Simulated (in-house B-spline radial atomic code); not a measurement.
# Am⁷³⁺: excited configurations in jj coupling

How much energy does it take to promote electrons of Am⁷³⁺ to other shells? Each configuration is solved by itself and compared with the reference.

The numbers are computed with in-house B-spline radial atomic code version 1 (Dirac-Hartree-Fock, average of configuration, Fermi nucleus, basis-set limit), except any that are marked as measured or tabulated.

## Step 1: Starting point

```
element       : americium (Z = 95)
charge        : +73
electrons     : 22
configuration : 1s2 2s2 2p6 3s2 3p6 3d-4
Hamiltonian   : Dirac-Coulomb
nucleus       : Fermi, rms radius 5.905 fm
```

In configurations, a minus sign after the shell means j = l − 1/2 and a plus sign j = l + 1/2; the count of electrons follows.

Settings, as recorded:

```ini
Z = 95
electrons = 22.0
configuration = 1s2 2s2 2p6 3s2 3p6 3d-4
hamiltonian = dirac
method = hf
spin_polarised = False
nucleus = fermi
rms_radius = 5.9048
mass_number = 243
atomic_mass = 243.061379889
speed_of_light = 137.035999084
```

The reference is known from an earlier run: -24484.691594 hartree in all. Up to eight levels, counted from the top:

| orbital | occupation | energy (eV) | <r> (bohr) |
| --- | --- | --- | --- |
| 1s1/2 | 2 | -131771.0 | 0.01301 |
| 2s1/2 | 2 | -29696.5 | 0.05347 |
| 2p1/2 | 2 | -28900.5 | 0.04316 |
| 2p3/2 | 4 | -24320.5 | 0.05350 |
| 3s1/2 | 2 | -11327.9 | 0.1346 |
| 3p1/2 | 2 | -11016.7 | 0.1256 |
| 3p3/2 | 4 | -9799.17 | 0.1421 |
| 3d3/2 | 4 | -9390.97 | 0.1211 |

## Step 2: Run with 1s2 2s2 2p6 3s2 3p-1 3p+4 3d+4 7p-1

The settings differ from step 1 so:

```diff
@@ -2,3 +2,3 @@
 electrons = 22.0
-configuration = 1s2 2s2 2p6 3s2 3p6 3d-4
+configuration = 1s2 2s2 2p6 3s2 3p-1 3p+4 3d+4 7p-1
 hamiltonian = dirac
```

Results of the run (chosen fields of its result record, rounded):

```text
{
  "status": "converged",
  "iterations": 11,
  "energy [hartree]": {"total": -24108.3928065, "kinetic": 31095.1248795, "nuclear": -57508.1423018, "coulomb": 2564.56466934, "exact_exchange": -259.940053487},
  "breit [hartree]": {"gaunt": 39.6461, "retardation": -3.850892, "frequency_dependence": -1.156455},
  "qed [hartree]": {"self_energy": 38.49809, "uehling": -10.11114, "wichmann_kroll": 0.5578804},
  "total_with_corrections [hartree]": -24044.7738146,
  "orbitals [hartree, bohr; first row names the columns]": [
    ["name", "occ", "eps", "<r>"],
    ["1s1/2", 2.0, -4853.4281, 0.013011],
    ["2s1/2", 2.0, -1099.8445, 0.053398],
    ["2p1/2", 2.0, -1069.6033, 0.043081],
    ["2p3/2", 4.0, -903.04031, 0.053453],
    ["3s1/2", 2.0, -421.31374, 0.13406],
    ["3p1/2", 1.0, -408.2423, 0.12603],
    ["3p3/2", 4.0, -366.08655, 0.14123],
    ["3d5/2", 4.0, -341.81932, 0.12515],
    ["7p1/2", 1.0, -63.361894, 0.87126]
  ],
  "sum_r [bohr^k]": {"-1": 605.5408, "1": 2.763751, "2": 1.102599},
  "energy_minus_base [hartree]": 376.298787,
  "energy_minus_base_with_corrections [hartree]": 374.691943
}
```

Wall time 0.71 s (1 thread, shared host).

energy_minus_base is the energy less that of the reference run.

## Step 3: Configuration 1s2 2s2 2p6 3s2 3p-2 3p+3 3d+4 4s1

The settings differ from step 2 so:

```diff
@@ -2,3 +2,3 @@
 electrons = 22.0
-configuration = 1s2 2s2 2p6 3s2 3p-1 3p+4 3d+4 7p-1
+configuration = 1s2 2s2 2p6 3s2 3p-2 3p+3 3d+4 4s1
 hamiltonian = dirac
```

Result record:

```text
{
  "status": "converged",
  "iterations": 7,
  "energy [hartree]": {"total": -24302.4213166, "kinetic": 31463.3119521, "nuclear": -58147.0284513, "coulomb": 2643.01773953, "exact_exchange": -261.722556931},
  "breit [hartree]": {"gaunt": 40.20431, "retardation": -3.873561, "frequency_dependence": -1.073435},
  "qed [hartree]": {"self_energy": 38.73764, "uehling": -10.2026, "wichmann_kroll": 0.5629774},
  "total_with_corrections [hartree]": -24238.0306344,
  "orbitals [hartree, bohr; first row names the columns]": [
    ["name", "occ", "eps", "<r>"],
    ["1s1/2", 2.0, -4848.1318, 0.013012],
    ["2s1/2", 2.0, -1095.8987, 0.05342],
    ["2p1/2", 2.0, -1065.8937, 0.043055],
    ["2p3/2", 4.0, -898.86396, 0.05353],
    ["3s1/2", 2.0, -418.39066, 0.13418],
    ["3p1/2", 2.0, -405.49963, 0.12534],
    ["3p3/2", 3.0, -363.22518, 0.14144],
    ["3d5/2", 4.0, -338.45554, 0.12539],
    ["4s1/2", 1.0, -214.54358, 0.25854]
  ],
  "sum_r [bohr^k]": {"-1": 612.2677, "1": 2.136551, "2": 0.3219872},
  "energy_minus_base [hartree]": 182.270277,
  "energy_minus_base_with_corrections [hartree]": 181.435123
}
```

Wall time 0.46 s (1 thread, shared host).

## Step 4: 1s2 2s2 2p6 3s2 3p-1 3p+4 3d-3 3d+1 5s1

The settings differ from step 3 so:

```diff
@@ -2,3 +2,3 @@
 electrons = 22.0
-configuration = 1s2 2s2 2p6 3s2 3p-2 3p+3 3d+4 4s1
+configuration = 1s2 2s2 2p6 3s2 3p-1 3p+4 3d-3 3d+1 5s1
 hamiltonian = dirac
```

Result record:

```text
{
  "status": "converged",
  "iterations": 7,
  "energy [hartree]": {"total": -24202.2391134, "kinetic": 31263.6058508, "nuclear": -57815.3723954, "coulomb": 2607.40718998, "exact_exchange": -257.879758855},
  "breit [hartree]": {"gaunt": 40.12453, "retardation": -3.86076, "frequency_dependence": -1.136495},
  "qed [hartree]": {"self_energy": 38.53781, "uehling": -10.13739, "wichmann_kroll": 0.5592052},
  "total_with_corrections [hartree]": -24138.1166254,
  "orbitals [hartree, bohr; first row names the columns]": [
    ["name", "occ", "eps", "<r>"],
    ["1s1/2", 2.0, -4850.523, 0.013011],
    ["2s1/2", 2.0, -1097.4206, 0.053414],
    ["2p1/2", 2.0, -1067.8053, 0.043148],
    ["2p3/2", 4.0, -900.03347, 0.053445],
    ["3s1/2", 2.0, -419.72176, 0.13415],
    ["3p1/2", 1.0, -408.7199, 0.12508],
    ["3p3/2", 4.0, -363.91437, 0.14148],
    ["3d3/2", 3.0, -348.74848, 0.12051],
    ["3d5/2", 1.0, -339.96535, 0.12536],
    ["5s1/2", 1.0, -131.04821, 0.42309]
  ],
  "sum_r [bohr^k]": {"-1": 608.7754, "1": 2.302217, "2": 0.4482844},
  "energy_minus_base [hartree]": 282.45248,
  "energy_minus_base_with_corrections [hartree]": 281.349132
}
```

Wall time 0.61 s (1 thread, shared host).

## Step 5: 1s2 2s2 2p6 3s2 3p-1 3p+4 3d-4 7s1

The settings differ from step 4 so:

```diff
@@ -2,3 +2,3 @@
 electrons = 22.0
-configuration = 1s2 2s2 2p6 3s2 3p-1 3p+4 3d-3 3d+1 5s1
+configuration = 1s2 2s2 2p6 3s2 3p-1 3p+4 3d-4 7s1
 hamiltonian = dirac
```

Result record:

```text
{
  "status": "converged",
  "iterations": 7,
  "energy [hartree]": {"total": -24143.4163341, "kinetic": 31204.0225474, "nuclear": -57672.1226183, "coulomb": 2589.4452009, "exact_exchange": -264.761464139},
  "breit [hartree]": {"gaunt": 40.29632, "retardation": -3.849721, "frequency_dependence": -1.131421},
  "qed [hartree]": {"self_energy": 38.44237, "uehling": -10.11721, "wichmann_kroll": 0.558161},
  "total_with_corrections [hartree]": -24079.1823757,
  "orbitals [hartree, bohr; first row names the columns]": [
    ["name", "occ", "eps", "<r>"],
    ["1s1/2", 2.0, -4851.7536, 0.013011],
    ["2s1/2", 2.0, -1098.567, 0.053417],
    ["2p1/2", 2.0, -1069.2442, 0.043165],
    ["2p3/2", 4.0, -901.01743, 0.053436],
    ["3s1/2", 2.0, -420.89568, 0.13416],
    ["3p1/2", 1.0, -410.40625, 0.12502],
    ["3p3/2", 4.0, -364.91636, 0.1415],
    ["3d3/2", 4.0, -350.04607, 0.1205],
    ["7s1/2", 1.0, -63.485781, 0.87343]
  ],
  "sum_r [bohr^k]": {"-1": 607.2671, "1": 2.747672, "2": 1.098163},
  "energy_minus_base [hartree]": 341.27526,
  "energy_minus_base_with_corrections [hartree]": 340.283382
}
```

Run time: 0.49 s. Hardware: 1 thread, shared host.

## Step 6: Run with 1s2 2s2 2p6 3s2 3p6 3d-3 5f+1

The settings differ from step 5 so:

```diff
@@ -2,3 +2,3 @@
 electrons = 22.0
-configuration = 1s2 2s2 2p6 3s2 3p-1 3p+4 3d-4 7s1
+configuration = 1s2 2s2 2p6 3s2 3p6 3d-3 5f+1
 hamiltonian = dirac
```

Result record:

```text
{
  "status": "converged",
  "iterations": 7,
  "energy [hartree]": {"total": -24251.6787473, "kinetic": 31430.9030396, "nuclear": -58037.6766525, "coulomb": 2622.05196588, "exact_exchange": -266.957100264},
  "breit [hartree]": {"gaunt": 40.80383, "retardation": -3.892886, "frequency_dependence": -1.113699},
  "qed [hartree]": {"self_energy": 38.52286, "uehling": -10.13925, "wichmann_kroll": 0.5597807},
  "total_with_corrections [hartree]": -24186.9027237,
  "orbitals [hartree, bohr; first row names the columns]": [
    ["name", "occ", "eps", "<r>"],
    ["1s1/2", 2.0, -4848.701, 0.013013],
    ["2s1/2", 2.0, -1097.0938, 0.053434],
    ["2p1/2", 2.0, -1067.8278, 0.043122],
    ["2p3/2", 4.0, -899.59068, 0.053454],
    ["3s1/2", 2.0, -419.94687, 0.13414],
    ["3p1/2", 2.0, -408.34852, 0.12515],
    ["3p3/2", 4.0, -363.68182, 0.14151],
    ["3d3/2", 3.0, -349.21821, 0.1205],
    ["5f7/2", 1.0, -112.00323, 0.4128]
  ],
  "sum_r [bohr^k]": {"-1": 611.1152, "1": 2.291868, "2": 0.4414118},
  "energy_minus_base [hartree]": 233.012847,
  "energy_minus_base_with_corrections [hartree]": 232.563034
}
```

It took 0.55 s on 1 thread, shared host.

## Step 7: 1s2 2s2 2p6 3s2 3p6 3d-2 3d+2

The settings differ from step 6 so:

```diff
@@ -2,3 +2,3 @@
 electrons = 22.0
-configuration = 1s2 2s2 2p6 3s2 3p6 3d-3 5f+1
+configuration = 1s2 2s2 2p6 3s2 3p6 3d-2 3d+2
 hamiltonian = dirac
```

Result record:

```text
{
  "status": "converged",
  "iterations": 7,
  "energy [hartree]": {"total": -24466.6402741, "kinetic": 31625.0450397, "nuclear": -58536.9620868, "coulomb": 2712.55123502, "exact_exchange": -267.274461972},
  "breit [hartree]": {"gaunt": 40.87608, "retardation": -3.956269, "frequency_dependence": -1.124276},
  "qed [hartree]": {"self_energy": 38.54259, "uehling": -10.13548, "wichmann_kroll": 0.5595723},
  "total_with_corrections [hartree]": -24401.842786,
  "orbitals [hartree, bohr; first row names the columns]": [
    ["name", "occ", "eps", "<r>"],
    ["1s1/2", 2.0, -4843.3739, 0.013013],
    ["2s1/2", 2.0, -1091.9889, 0.053457],
    ["2p1/2", 2.0, -1062.2702, 0.04312],
    ["2p3/2", 4.0, -894.78682, 0.053508],
    ["3s1/2", 2.0, -416.5181, 0.13452],
    ["3p1/2", 2.0, -404.14765, 0.1256],
    ["3p3/2", 4.0, -360.70786, 0.14197],
    ["3d3/2", 2.0, -345.20591, 0.12106],
    ["3d5/2", 2.0, -336.18773, 0.1259]
  ],
  "sum_r [bohr^k]": {"-1": 616.3708, "1": 2.015233, "2": 0.2687723},
  "energy_minus_base [hartree]": 18.0513198,
  "energy_minus_base_with_corrections [hartree]": 17.6229718
}
```

Wall time 0.5 s (1 thread, shared host).

## Step 8: Run with 1s2 2s2 2p6 3s2 3p6 3d-3 3d+1

The settings differ from step 7 so:

```diff
@@ -2,3 +2,3 @@
 electrons = 22.0
-configuration = 1s2 2s2 2p6 3s2 3p6 3d-2 3d+2
+configuration = 1s2 2s2 2p6 3s2 3p6 3d-3 3d+1
 hamiltonian = dirac
```

Result record:

```text
{
  "status": "converged",
  "iterations": 7,
  "energy [hartree]": {"total": -24475.6000157, "kinetic": 31652.3353601, "nuclear": -58577.9589103, "coulomb": 2721.00050901, "exact_exchange": -270.976974512},
  "breit [hartree]": {"gaunt": 41.07929, "retardation": -3.957648, "frequency_dependence": -1.117902},
  "qed [hartree]": {"self_energy": 38.52118, "uehling": -10.135, "wichmann_kroll": 0.5595471},
  "total_with_corrections [hartree]": -24410.6152852,
  "orbitals [hartree, bohr; first row names the columns]": [
    ["name", "occ", "eps", "<r>"],
    ["1s1/2", 2.0, -4842.9358, 0.013013],
    ["2s1/2", 2.0, -1091.6582, 0.053462],
    ["2p1/2", 2.0, -1062.173, 0.043141],
    ["2p3/2", 4.0, -894.27401, 0.053504],
    ["3s1/2", 2.0, -416.40636, 0.13454],
    ["3p1/2", 2.0, -404.50185, 0.12559],
    ["3p3/2", 4.0, -360.41076, 0.14203],
    ["3d3/2", 3.0, -345.15939, 0.12109],
    ["3d5/2", 1.0, -336.00887, 0.12595]
  ],
  "sum_r [bohr^k]": {"-1": 616.8023, "1": 2.010864, "2": 0.267639},
  "energy_minus_base [hartree]": 9.09157829,
  "energy_minus_base_with_corrections [hartree]": 8.8504726
}
```

It took 0.5 s on 1 thread, shared host.

## Step 9: Configuration 1s2 2s2 2p6 3s2 3p6 3d+4

The settings differ from step 8 so:

```diff
@@ -2,3 +2,3 @@
 electrons = 22.0
-configuration = 1s2 2s2 2p6 3s2 3p6 3d-3 3d+1
+configuration = 1s2 2s2 2p6 3s2 3p6 3d+4
 hamiltonian = dirac
```

Result record:

```text
{
  "status": "converged",
  "iterations": 7,
  "energy [hartree]": {"total": -24449.1169148, "kinetic": 31570.8145555, "nuclear": -58455.3870506, "coulomb": 2707.53729372, "exact_exchange": -272.081713458},
  "breit [hartree]": {"gaunt": 40.63201, "retardation": -3.95361, "frequency_dependence": -1.137165},
  "qed [hartree]": {"self_energy": 38.58552, "uehling": -10.13646, "wichmann_kroll": 0.5596225},
  "total_with_corrections [hartree]": -24384.5316862,
  "orbitals [hartree, bohr; first row names the columns]": [
    ["name", "occ", "eps", "<r>"],
    ["1s1/2", 2.0, -4844.2455, 0.013013],
    ["2s1/2", 2.0, -1092.6459, 0.053447],
    ["2p1/2", 2.0, -1062.4597, 0.043078],
    ["2p3/2", 4.0, -895.80903, 0.053516],
    ["3s1/2", 2.0, -416.73937, 0.13447],
    ["3p1/2", 2.0, -403.43607, 0.12564],
    ["3p3/2", 4.0, -361.29994, 0.14183],
    ["3d5/2", 4.0, -336.5431, 0.1258]
  ],
  "sum_r [bohr^k]": {"-1": 615.5121, "1": 2.023871, "2": 0.2710062},
  "energy_minus_base [hartree]": 35.5746792,
  "energy_minus_base_with_corrections [hartree]": 34.9340715
}
```

Wall time 0.38 s (1 thread, shared host).

## Step 10: All configurations in order

| net move | configuration | energy above the reference (eV) | with Breit, QED, recoil (eV) | largest <r> (bohr) |
| --- | --- | --- | --- | --- |
| 3d3/2 → 3d5/2 | 1s2 2s2 2p6 3s2 3p6 3d-3 3d+1 | 247.39 | 240.83 | 0.142 |
| 2×3d3/2 → 2×3d5/2 | 1s2 2s2 2p6 3s2 3p6 3d-2 3d+2 | 491.20 | 479.55 | 0.142 |
| 4×3d3/2 → 4×3d5/2 | 1s2 2s2 2p6 3s2 3p6 3d+4 | 968.04 | 950.60 | 0.142 |
| 4×3d3/2, 3p3/2 → 4×3d5/2, 4s | 1s2 2s2 2p6 3s2 3p-2 3p+3 3d+4 4s1 | 4959.83 | 4937.10 | 0.259 |
| 3d3/2 → 5f7/2 | 1s2 2s2 2p6 3s2 3p6 3d-3 5f+1 | 6340.60 | 6328.36 | 0.413 |
| 3d3/2, 3p1/2 → 3d5/2, 5s | 1s2 2s2 2p6 3s2 3p-1 3p+4 3d-3 3d+1 5s1 | 7685.92 | 7655.90 | 0.423 |
| 3p1/2 → 7s | 1s2 2s2 2p6 3s2 3p-1 3p+4 3d-4 7s1 | 9286.57 | 9259.58 | 0.873 |
| 4×3d3/2, 3p1/2 → 4×3d5/2, 7p1/2 | 1s2 2s2 2p6 3s2 3p-1 3p+4 3d+4 7p-1 | 10239.6 | 10195.9 | 0.871 |

What this shows: The energies run from 247.39 eV (3d3/2 → 3d5/2) to 10239.6 eV (4×3d3/2, 3p1/2 → 4×3d5/2, 7p1/2). 1 of them lies more than 2 % above the ionisation threshold that Koopmans' theorem gives (9390.97 eV), where such states can decay by emitting an electron. Two partly filled shells share a symmetry and can mix in the average, which may lower the energy, for: 4×3d3/2, 3p1/2 → 4×3d5/2, 7p1/2. These are averages over configurations, without correlation, not spectroscopic levels.
